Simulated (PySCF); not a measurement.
# C4H4La (La(C4H4)+): the cost of one run

Method: B3LYP, La lcecp-1-SVP with ECP46, C def2-SVP, H def2-SVP; scalar-relativistic core potentials, no spin–orbit coupling; program: PySCF 2.14.0.

4 further runs of the same task are left out: 2 for a known fault of the program, 2 that didn't finish.

### Step 1. The starting structure

9 atoms, charge 1, spin multiplicity 1.

Bond lengths: La1–C2 2.680 Å, La1–C3 2.680 Å, La1–C4 2.680 Å, La1–C5 2.680 Å, C2–C3 1.457 Å, C2–C5 1.457 Å, C2–H6 1.091 Å, C3–C4 1.457 Å, C3–H7 1.091 Å, C4–C5 1.457 Å, C4–H8 1.091 Å, C5–H9 1.091 Å. Angles: C2–La1–C3 31.5°, C2–La1–C4 45.2°, C2–La1–C5 31.5°, C3–La1–C4 31.5°, C3–La1–C5 45.2°, C4–La1–C5 31.5°, La1–C2–C3 74.2°, La1–C2–C5 74.2°, La1–C2–H6 115.2°, C3–C2–C5 90.0°, C3–C2–H6 134.9°, C5–C2–H6 134.9°, La1–C3–C2 74.2°, La1–C3–C4 74.2°, La1–C3–H7 115.2°, C2–C3–C4 90.0°, C2–C3–H7 134.9°, C4–C3–H7 134.9° and more.

Geometry (Å):

```xyz
9
C4H4La
La    0.0000    0.0000    0.0000
C     1.0300    0.0000    2.4742
C     0.0000    1.0300    2.4742
C    -1.0300    0.0000    2.4742
C     0.0000   -1.0300    2.4742
H     2.1200    0.0000    2.5242
H     0.0000    2.1200    2.5242
H    -2.1200    0.0000    2.5242
H     0.0000   -2.1200    2.5242
```

Formal oxidation states: La +3. The 4f shell is empty and lies in the core potential.

### Step 2. SCF at the start, singlet

File run.py (the lines that set the calculation):

```python
mol = gto.M(atom='''
La     0.00000     0.00000     0.00000
C      1.03000     0.00000     2.47420
C      0.00000     1.03000     2.47420
C     -1.03000     0.00000     2.47420
C      0.00000    -1.03000     2.47420
H      2.12000     0.00000     2.52420
H      0.00000     2.12000     2.52420
H     -2.12000     0.00000     2.52420
H      0.00000    -2.12000     2.52420''',
    basis={'La': 'lcecp-1-SVP', 'C': 'def2-SVP', 'H': 'def2-SVP'},
    ecp={'La': 'lcecp-1-SVP'},
    charge=1, spin=0)
mf = dft.RKS(mol, xc='B3LYP')
mf.grids.atom_grid = (50, 194)  # f atoms: unpruned, at least (60, 302)
mf = mf.density_fit()  # fitting sets: La AutoAux, C def2-universal-JKFIT, H def2-universal-JKFIT
mf.conv_tol = 1e-08; mf.max_cycle = 55
mf.kernel(dm0)  # dm0: free metal ions and neutral atoms
```

On the command line:

```sh
> OMP_NUM_THREADS=2 python run.py
```

Q: Estimate wall time and peak memory on 2 threads of Intel Xeon 6975P-C (Granite Rapids), shared host.

About 3.2 s, with a peak of 0.64 GiB.
